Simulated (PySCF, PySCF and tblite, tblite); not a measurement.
# C7H11As: a path driven as pyramidal inversion, and NMR exchange

How fast is pyramidal inversion in C7H11As (`C[As](C)C1C=CC=C1`), and when do the exchanging lines merge?

Programs: PySCF 2.14.0 with density-fitted response routines of our own, and tblite 0.8.0. All values are computed, except where a source is named. Atoms count from 0 throughout.

## (1) The molecule as given

19 atoms, charge 0, multiplicity 1; geometry from: force field or distance geometry start.

Bonds of the start (Å): As1–C2 2.00, As1–C3 1.99, C0–As1 1.98, C0–H10 1.12, C0–H8 1.11, C0–H9 1.12, C2–H11 1.11, C2–H12 1.10, C2–H13 1.10, C3–C4 1.51, C3–C7 1.48, C3–H14 1.10, C4–C5 1.32, C4–H15 1.08, C5–C6 1.45, C5–H16 1.08, C6–C7 1.32, C6–H17 1.08, C7–H18 1.08.

## (2) GFN2-xTB relaxation, start minimum

What the job is given:

```
{"job": {"xc": "GFN2-xTB", "basis": "xTB", "kind": "relax"}, "charge": 0, "multiplicity": 1}
C      1.226100     1.468100     0.642000
As     1.343500     0.158100    -0.838700
C      2.250400    -1.230900     0.271300
C     -0.487000    -0.594400    -0.656600
C     -0.957700    -0.759300     0.772400
C     -2.031300    -0.011100     0.977000
C     -2.360700     0.698900    -0.245700
C     -1.485600     0.369800    -1.177400
H      2.204800     1.967700     0.768200
H      0.938700     0.984100     1.605200
H      0.451200     2.232200     0.384700
H      1.818000    -1.268900     1.294300
H      2.112700    -2.216000    -0.206900
H      3.326700    -0.990500     0.333200
H     -0.563200    -1.560300    -1.186600
H     -0.520500    -1.408100     1.520100
H     -2.565600     0.050600     1.918200
H     -3.191700     1.372500    -0.374200
H     -1.518500     0.746400    -2.189300
```

Command:

```console
$ OMP_NUM_THREADS=1 python ens_run.py task.json out
```

This one command runs the whole study; its stages follow in the order run.

What it wrote:

```text
step      E/eV     max force
  0    -623.21637    1.375
  1    -623.29119    1.039
  2    -623.32789    0.421
  3    -623.34344    0.248
  4    -623.35394    0.217
  5    -623.36497    0.327
  6    -623.37336    0.298
  7    -623.37912    0.209
  8    -623.38152    0.118
  9    -623.38271    0.119
 10    -623.38404    0.133
 11    -623.38572    0.116
 12    -623.38727    0.096
 13    -623.38853    0.100
 14    -623.38972    0.115
 15    -623.39107    0.107
 16    -623.39240    0.118
 17    -623.39343    0.089
 18    -623.39418    0.068
 19    -623.39485    0.077
 20    -623.39549    0.063
 21    -623.39597    0.053
 22    -623.39630    0.040
 23    -623.39657    0.048
 24    -623.39688    0.054
 25    -623.39722    0.061
 26    -623.39755    0.051
 27    -623.39782    0.039
 28    -623.39805    0.037
 29    -623.39831    0.049
 30    -623.39863    0.062
 31    -623.39901    0.058
 32    -623.39938    0.052
 33    -623.39969    0.038
 34    -623.39995    0.041
 35    -623.40019    0.045
 36    -623.40045    0.043
 37    -623.40072    0.044
 38    -623.40103    0.050
 39    -623.40136    0.054
 40    -623.40165    0.046
 41    -623.40186    0.029
 42    -623.40198    0.027
 43    -623.40210    0.025
 44    -623.40224    0.035
 45    -623.40238    0.035
 46    -623.40250    0.025
 47    -623.40261    0.027
 48    -623.40275    0.028
 49    -623.40291    0.030
 50    -623.40305    0.022
 51    -623.40312    0.016
 52    -623.40316    0.017
 53    -623.40322    0.020
 54    -623.40331    0.030
 55    -623.40341    0.030
 56    -623.40349    0.022
 57    -623.40353    0.013
 58    -623.40356    0.012
 59    -623.40357    0.007
 60    -623.40358    0.006
 61    -623.40359    0.008
 62    -623.40360    0.008
 63    -623.40361    0.013
 64    -623.40365    0.017
 65    -623.40370    0.019
 66    -623.40377    0.019
 67    -623.40385    0.023
 68    -623.40392    0.022
 69    -623.40398    0.015
 70    -623.40401    0.014
 71    -623.40405    0.017
 72    -623.40410    0.023
 73    -623.40415    0.020
 74    -623.40419    0.018
 75    -623.40421    0.010
 76    -623.40422    0.007
 77    -623.40423    0.008
 78    -623.40424    0.011
 79    -623.40425    0.012
 80    -623.40426    0.010
 81    -623.40427    0.009
 82    -623.40429    0.012
 83    -623.40431    0.013
 84    -623.40434    0.014
 85    -623.40437    0.014
 86    -623.40440    0.012
 87    -623.40441    0.009
 88    -623.40443    0.009
 89    -623.40445    0.014
 90    -623.40449    0.018
 91    -623.40453    0.017
 92    -623.40455    0.010
 93    -623.40457    0.008
 94    -623.40458    0.009
 95    -623.40459    0.008
 96    -623.40460    0.006
 97    -623.40461    0.005
 98    -623.40462    0.006
 99    -623.40463    0.007
100    -623.40463    0.005
101    -623.40464    0.006
102    -623.40464    0.006
103    -623.40465    0.007
104    -623.40466    0.009
105    -623.40468    0.011
106    -623.40470    0.013
107    -623.40473    0.018
108    -623.40479    0.021
109    -623.40486    0.020
110    -623.40496    0.029
111    -623.40509    0.029
112    -623.40525    0.029
113    -623.40551    0.048
114    -623.40594    0.062
115    -623.40646    0.070
116    -623.40696    0.083
117    -623.40163    0.262
118    -623.40740    0.041
119    -623.40753    0.026
120    -623.40775    0.018
121    -623.40789    0.027
122    -623.40798    0.025
123    -623.40805    0.018
124    -623.40812    0.017
125    -623.40817    0.028
126    -623.40824    0.029
127    -623.40829    0.023
128    -623.40835    0.012
129    -623.40840    0.012
130    -623.40842    0.012
131    -623.40846    0.013
132    -623.40849    0.013
133    -623.40852    0.014
134    -623.40856    0.014
135    -623.40859    0.012
136    -623.40861    0.009
137    -623.40862    0.010
138    -623.40864    0.011
139    -623.40867    0.018
140    -623.40871    0.023
141    -623.40875    0.021
142    -623.40879    0.014
143    -623.40882    0.011
144    -623.40884    0.012
145    -623.40887    0.015
146    -623.40890    0.014
147    -623.40893    0.013
148    -623.40896    0.012
149    -623.40898    0.012
150    -623.40900    0.011
151    -623.40901    0.009
152    -623.40902    0.009
153    -623.40904    0.008
154    -623.40905    0.008
155    -623.40907    0.007
156    -623.40908    0.009
157    -623.40910    0.009
158    -623.40912    0.009
159    -623.40914    0.008
160    -623.40915    0.007
161    -623.40916    0.010
162    -623.40917    0.007
163    -623.40919    0.007
164    -623.40920    0.008
165    -623.40921    0.007
166    -623.40922    0.007
167    -623.40922    0.006
168    -623.40923    0.004
169    -623.40923    0.003
170    -623.40923    0.004
171    -623.40923    0.004
172    -623.40924    0.004
173    -623.40924    0.003
```

The energy fell by 0.193 eV, and the atoms moved 0.29 Å (root mean square).

## (3) Relaxed scan, inversion

What the job is given:

```
{"job": {"xc": "GFN2-xTB", "basis": "xTB", "coordinate": [["t", [3, 0, 2, 1], 0.3333333333333333], ["t", [0, 2, 3, 1], 0.3333333333333333], ["t", [2, 3, 0, 1], 0.3333333333333333]], "kind": "drive"}, "charge": 0, "multiplicity": 1}
C      1.105806     1.546756     0.474100
As     1.310184     0.080111    -0.821337
C      2.206485    -1.188119     0.403407
C     -0.571129    -0.703064    -0.726633
C     -0.973389    -0.996056     0.654791
C     -1.902309    -0.100605     1.043514
C     -2.208458     0.769271    -0.060260
C     -1.470312     0.400923    -1.123815
H      2.085532     1.830227     0.857604
H      0.471447     1.241233     1.304376
H      0.659296     2.417080    -0.003754
H      1.817769    -1.099590     1.415338
H      2.075893    -2.212091     0.056132
H      3.274970    -0.972600     0.420307
H     -0.541782    -1.560476    -1.401867
H     -0.569818    -1.804205     1.240448
H     -2.374406    -0.041224     2.009505
H     -2.928512     1.568198    -0.019648
H     -1.477072     0.833480    -2.111094
```

What it wrote:

```text
point  coordinate     E/eV
  0     41.200     -623.25803
  1     31.800     -622.80431
  2     20.900     -622.11224
  3      6.500     -622.38617
  4    -12.000     -622.06736
  5     28.900     -621.76446
  6    -40.400     -620.84082
  7    -51.400     -621.19675
```

The highest point is number 6, 55.7 kcal/mol above the first.

## (4) Nudged elastic band, leg 1

Changed since step 3:

```diff
@@ -1,2 +1,2 @@
-{"job": {"xc": "GFN2-xTB", "basis": "xTB", "coordinate": [["t", [3, 0, 2, 1], 0.3333333333333333], ["t", [0, 2, 3, 1], 0.3333333333333333], ["t", [2, 3, 0, 1], 0.3333333333333333]], "kind": "drive"}, "charge": 0, "multiplicity": 1}
+{"job": {"xc": "GFN2-xTB", "basis": "xTB", "kind": "neb"}, "charge": 0, "multiplicity": 1}
 C      1.105806     1.546756     0.474100
```

What it wrote:

```text
image   E - E0 / eV
  0       0.0000
  1       0.1416
  2       0.6325
  3       0.1263
  4       0.0607
  5       0.0338
  6      -0.0000
```

The run did not converge, so its numbers are no properties of the molecule.

## (5) Saddle search, leg 1

What the job is given:

```
{"job": {"xc": "GFN2-xTB", "basis": "xTB", "kind": "saddle"}, "charge": 0, "multiplicity": 1}
C      1.150217     1.758336     0.315037
As     1.105390    -0.063631    -0.435481
C      2.404305    -1.351959     0.369575
C     -0.777771    -0.760232    -1.004991
C     -1.185523    -1.108860     0.365771
C     -2.037454    -0.148235     0.818459
C     -2.279327     0.777605    -0.233471
C     -1.561149     0.414335    -1.331595
H      2.200163     2.013033     0.453921
H      0.615364     1.924880     1.252695
H      0.718691     2.394383    -0.455089
H      2.294057    -1.643724     1.415688
H      2.356389    -2.243075    -0.255051
H      3.375045    -0.876583     0.233714
H     -0.554246    -1.522506    -1.744723
H     -0.855387    -1.992084     0.890957
H     -2.472409    -0.089826     1.801867
H     -2.934165     1.629724    -0.158291
H     -1.562191     0.888421    -2.298992
```

What it wrote:

```text
step      E/eV     max force
  0    -622.11224   3.3783
  1    -622.43212   2.5022
  2    -622.66514   1.6675
  3    -622.79720   1.1429
  4    -622.90138   0.7639
  5    -622.99929   0.5212
  6    -623.11219   0.3975
  7    -623.20886   0.3249
  8    -623.28981   0.2658
  9    -623.34347   0.1907
 10    -623.37681   0.2756
 11    -623.39299   0.1645
 12    -623.39120   0.2507
 13    -623.39214   0.0791
 14    -623.39427   0.1928
 15    -623.39311   0.0716
 16    -623.39617   0.0392
 17    -623.39623   0.1080
 18    -623.39627   0.0284
 19    -623.39580   0.0536
 20    -623.39425   0.0554
 21    -623.39278   0.0325
 22    -623.38988   0.0641
 23    -623.39280   0.0295
 24    -623.39242   0.0291
 25    -623.39156   0.0733
 26    -623.39224   0.0282
 27    -623.39195   0.0279
 28    -623.39097   0.0363
 29    -623.39017   0.0318
 30    -623.38975   0.0347
 31    -623.38782   0.0416
 32    -623.38507   0.0452
 33    -623.38311   0.0378
 34    -623.37877   0.0500
 35    -623.37756   0.1679
 36    -623.37958   0.0333
 37    -623.38019   0.0421
 38    -623.37882   0.0399
 39    -623.37781   0.0547
 40    -623.37607   0.0628
 41    -623.37784   0.0443
 42    -623.37643   0.1234
 43    -623.37575   0.0377
 44    -623.37266   0.0449
 45    -623.37117   0.0572
 46    -623.36989   0.0459
 47    -623.36894   0.0643
 48    -623.36616   0.1064
 49    -623.36670   0.0637
 50    -623.37471   0.1771
 51    -623.37089   0.0440
 52    -623.37654   0.0462
 53    -623.38139   0.0582
 54    -623.38443   0.0634
 55    -623.38762   0.1677
 56    -623.38636   0.0359
 57    -623.38872   0.0322
 58    -623.39173   0.0365
 59    -623.39438   0.0658
 60    -623.39645   0.1238
 61    -623.39541   0.0337
 62    -623.39680   0.0278
 63    -623.39862   0.0376
 64    -623.40021   0.0366
 65    -623.40200   0.0412
 66    -623.40320   0.0253
 67    -623.40420   0.0773
 68    -623.40369   0.0122
 69    -623.40426   0.0258
 70    -623.40444   0.0195
lowest wavenumbers (cm-1): 23.8 98.1 125.3 136.8 183.1 194.9
```

The run did not converge, so its numbers are no properties of the molecule.

Point group C1; 0 imaginary modes.

## (6) Saddle search, leg 1

What the job is given:

```
{"job": {"xc": "GFN2-xTB", "basis": "xTB", "kind": "saddle"}, "charge": 0, "multiplicity": 1}
C      1.073309     1.539513     0.337820
As     1.153624    -0.118530    -0.702502
C      2.194518    -1.207267     0.568164
C     -1.044865    -0.818648    -1.325714
C     -0.731564    -0.970010     0.104716
C     -1.530439     0.009361     0.762050
C     -2.108646     0.813789    -0.185766
C     -1.771271     0.336673    -1.470462
H      2.089587     1.917098     0.449726
H      0.628071     1.375335     1.316357
H      0.486994     2.283604    -0.198141
H      1.772763    -1.133501     1.566963
H      2.154979    -2.240168     0.224437
H      3.237319    -0.894368     0.581451
H     -0.676852    -1.498485    -2.078867
H     -0.473762    -1.897247     0.607668
H     -1.737987     0.002800     1.819769
H     -2.765881     1.643056     0.015227
H     -1.949897     0.856995    -2.392895
```

What it wrote:

```text
step      E/eV     max force
  0    -622.77674   0.4053
  1    -622.81803   0.2991
  2    -622.85962   0.1568
  3    -622.86994   0.1806
  4    -622.87299   0.3002
  5    -622.87398   0.0330
  6    -622.87932   0.0130
  7    -622.88499   0.0303
  8    -622.88197   0.0108
  9    -622.88527   0.0133
 10    -622.88812   0.0153
 11    -622.89071   0.0163
 12    -622.89294   0.0379
 13    -622.89159   0.0161
 14    -622.89285   0.0203
 15    -622.89401   0.0272
 16    -622.89521   0.0217
 17    -622.89722   0.0271
 18    -622.89917   0.0371
 19    -622.90101   0.0457
 20    -622.90309   0.0363
 21    -622.90623   0.0328
 22    -622.91087   0.0682
 23    -622.90797   0.0222
 24    -622.91065   0.0247
 25    -622.91314   0.0418
 26    -622.91515   0.0354
 27    -622.91870   0.0490
 28    -622.92200   0.0595
 29    -622.92533   0.0362
 30    -622.92905   0.0732
 31    -622.92642   0.0289
 32    -622.92827   0.0326
 33    -622.93005   0.0158
 34    -622.93190   0.0210
 35    -622.93291   0.0569
 36    -622.93238   0.0054
 37    -622.93300   0.0049
 38    -622.93355   0.0059
 39    -622.93376   0.0067
 40    -622.93377   0.0010
lowest wavenumbers (cm-1): -271.1 55.3 165.0 181.1 200.3 206.8
```

Point group C1; 1 imaginary mode, 271i cm⁻¹, carried by C4, C3, As1, C5. Steps downhill from it reached both ends.

## (7) Nudged elastic band, leg 2

What the job is given:

```
{"job": {"xc": "GFN2-xTB", "basis": "xTB", "kind": "neb"}, "charge": 0, "multiplicity": 1}
C      1.220123     1.454564    -0.100525
As     1.478135    -0.474728    -0.386972
C      1.947835    -0.924236     1.480919
C     -1.124993    -0.327957    -1.448646
C     -0.471990    -1.072455    -0.351181
C     -1.167560    -0.596077     0.850916
C     -2.028051     0.381483     0.504986
C     -1.999027     0.550407    -0.923068
H      2.135269     1.886248     0.303716
H      0.402236     1.633896     0.595176
H      0.992596     1.952392    -1.041504
H      1.385076    -0.316413     2.185746
H      1.756145    -1.977476     1.681070
H      3.011444    -0.740976     1.634386
H     -0.884522    -0.473688    -2.489230
H     -0.425805    -2.156535    -0.471622
H     -0.993610    -0.983932     1.839972
H     -2.664702     0.942339     1.168029
H     -2.601665     1.261734    -1.460894
```

What it wrote:

```text
image   E - E0 / eV
  0       0.0000
  1       3.1381
  2       0.2809
  3       0.2365
  4       2.5601
  5       1.8756
  6       1.4288
```

The run did not converge, so its numbers are no properties of the molecule.

## (8) Saddle search, leg 2

What the job is given:

```
{"job": {"xc": "GFN2-xTB", "basis": "xTB", "kind": "saddle"}, "charge": 0, "multiplicity": 1}
C      1.313713     0.162943    -0.838152
As     3.103777    -0.540426    -0.826266
C      3.033256    -0.734439     1.163025
C     -1.552214    -0.226589    -1.195036
C     -1.438915    -0.801595     0.138676
C     -1.978859     0.104797     1.036964
C     -2.419670     1.205087     0.304410
C     -2.135630     0.995620    -1.074809
H      1.161487     0.971484    -0.130312
H      0.570363    -0.601056    -0.586063
H      1.033467     0.561482    -1.816001
H      2.037302    -0.470741     1.507189
H      3.261445    -1.762237     1.454308
H      3.761004    -0.090528     1.651142
H     -1.208048    -0.706415    -2.092288
H     -1.123959    -1.803779     0.369418
H     -2.084783    -0.001908     2.106023
H     -2.975004     2.041237     0.687984
H     -2.358730     1.697061    -1.860213
```

What it wrote:

```text
step      E/eV     max force
  0    -620.84082   0.9946
  1    -620.91120   0.6424
  2    -620.95932   0.4331
  3    -621.00056   0.3180
  4    -621.03799   0.3261
  5    -621.06739   0.2627
  6    -621.06827   0.1493
  7    -621.06668   0.1172
  8    -621.06870   0.1156
  9    -621.07270   0.1185
 10    -621.07888   0.1603
 11    -621.09028   0.1859
 12    -621.10090   0.1458
 13    -621.10935   0.2161
 14    -621.11823   0.1378
 15    -621.12102   0.2666
 16    -621.12160   0.0730
 17    -621.12529   0.0673
 18    -621.13019   0.0649
 19    -621.13449   0.0935
 20    -621.13381   0.3332
 21    -621.13614   0.0610
 22    -621.13784   0.0624
 23    -621.13920   0.0662
 24    -621.14028   0.0682
 25    -621.14110   0.0580
 26    -621.14219   0.0810
 27    -621.14269   0.0352
 28    -621.14269   0.1184
 29    -621.14309   0.0162
 30    -621.14308   0.0938
 31    -621.14327   0.0047
 32    -621.14340   0.0226
 33    -621.14334   0.0037
lowest wavenumbers (cm-1): -143.8 32.3 37.9 72.9 93.2 132.2
```

Point group C1; 1 imaginary mode, 144i cm⁻¹, carried by C3, C4, C7, C0. It was not shown to link both ends.

## (9) Shieldings, start: PBE0/pcSseg-1 in cyclohexane

What the job is given:

```
{"job": {"kind": "nmr", "xc": "PBE0", "basis": "pcSseg-1", "solvent": "cyclohexane", "pop": false}, "charge": 0, "multiplicity": 1}
C      1.105806     1.546756     0.474100
As     1.310184     0.080111    -0.821337
C      2.206485    -1.188119     0.403407
C     -0.571129    -0.703064    -0.726633
C     -0.973389    -0.996056     0.654791
C     -1.902309    -0.100605     1.043514
C     -2.208458     0.769271    -0.060260
C     -1.470312     0.400923    -1.123815
H      2.085532     1.830227     0.857604
H      0.471447     1.241233     1.304376
H      0.659296     2.417080    -0.003754
H      1.817769    -1.099590     1.415338
H      2.075893    -2.212091     0.056132
H      3.274970    -0.972600     0.420307
H     -0.541782    -1.560476    -1.401867
H     -0.569818    -1.804205     1.240448
H     -2.374406    -0.041224     2.009505
H     -2.928512     1.568198    -0.019648
H     -1.477072     0.833480    -2.111094
```

What it wrote:

```text
coarse grid: 70784 points
cycle   1  E = -2508.2518617746  dE =  1.844e-01  |g| = 8.457e-01  |ddm| = 4.101e+00
cycle   2  E = -2508.2162965694  dE =  3.557e-02  |g| = 8.259e-01  |ddm| = 1.118e+00
cycle   3  E = -2508.3291088048  dE = -1.128e-01  |g| = 1.279e-01  |ddm| = 7.768e-01
cycle   4  E = -2508.3328321724  dE = -3.723e-03  |g| = 3.654e-02  |ddm| = 1.825e-01
cycle   5  E = -2508.3331700161  dE = -3.378e-04  |g| = 1.312e-02  |ddm| = 4.647e-02
cycle   6  E = -2508.3332126591  dE = -4.264e-05  |g| = 2.627e-03  |ddm| = 1.243e-02
cycle   7  E = -2508.3332141618  dE = -1.503e-06  |g| = 1.162e-03  |ddm| = 3.403e-03
final grid: 150624 points
cycle   8  E = -2508.3332750089  dE =  1.957e-07  |g| = 1.710e-03  |ddm| = 4.231e-03
cycle   9  E = -2508.3332738070  dE =  1.202e-06  |g| = 2.729e-03  |ddm| = 4.110e-03
cycle  10  E = -2508.3332757678  dE = -1.961e-06  |g| = 2.553e-04  |ddm| = 2.575e-03
cycle  11  E = -2508.3332757835  dE = -1.560e-08  |g| = 2.703e-05  |ddm| = 2.114e-04
cycle  12  E = -2508.3332757836  dE = -1.519e-10  |g| = 7.483e-06  |ddm| = 2.919e-05
converged SCF energy = -2508.3332757836

GIAO shielding tensors (ppm)
atom      isotropic    diamagn.    paramagn.     s11        s22        s33       span
  0 C      181.020     249.115     -68.096    166.952    177.782    198.325     31.373
  1 As    1385.244    2873.724   -1488.479   1285.528   1381.147   1489.057    203.529
  2 C      170.042     249.495     -79.454    157.666    163.266    189.193     31.527
  3 C      129.858     249.340    -119.482    107.154    134.632    147.787     40.633
  4 C       46.282     253.439    -207.157    -53.356     31.126    161.074    214.430
  5 C       49.121     253.069    -203.948    -51.683     47.777    151.268    202.951
  6 C       51.526     253.163    -201.637    -47.259     49.465    152.371    199.630
  7 C       45.070     254.929    -209.858    -53.728     32.154    156.785    210.513
  8 H       31.513      29.608       1.905     25.766     28.132     40.641     14.875
  9 H       31.595      31.304       0.290     25.609     33.051     36.124     10.515
 10 H       31.374      30.105       1.269     25.335     28.649     40.138     14.802
 11 H       30.966      31.512      -0.545     25.747     29.827     37.326     11.579
 12 H       30.345      30.341       0.004     25.715     27.330     37.991     12.276
 13 H       30.606      29.111       1.495     25.251     27.019     39.548     14.297
 14 H       27.598      31.368      -3.769     23.711     24.193     34.891     11.179
 15 H       25.100      33.009      -7.909     22.586     24.089     28.626      6.039
 16 H       24.668      31.356      -6.688     22.948     23.477     27.580      4.632
 17 H       24.998      31.003      -6.006     23.206     23.886     27.902      4.697
 18 H       25.119      32.181      -7.062     23.174     23.960     28.225      5.051
```

Run time: 40 s. Hardware: 1 thread of Arm Neoverse V1, shared host; peak memory 1 GiB.

In short: HOMO -6.25 eV, LUMO -0.74 eV; dipole 1.08 D.

(Part 1 of 3 ends here.)
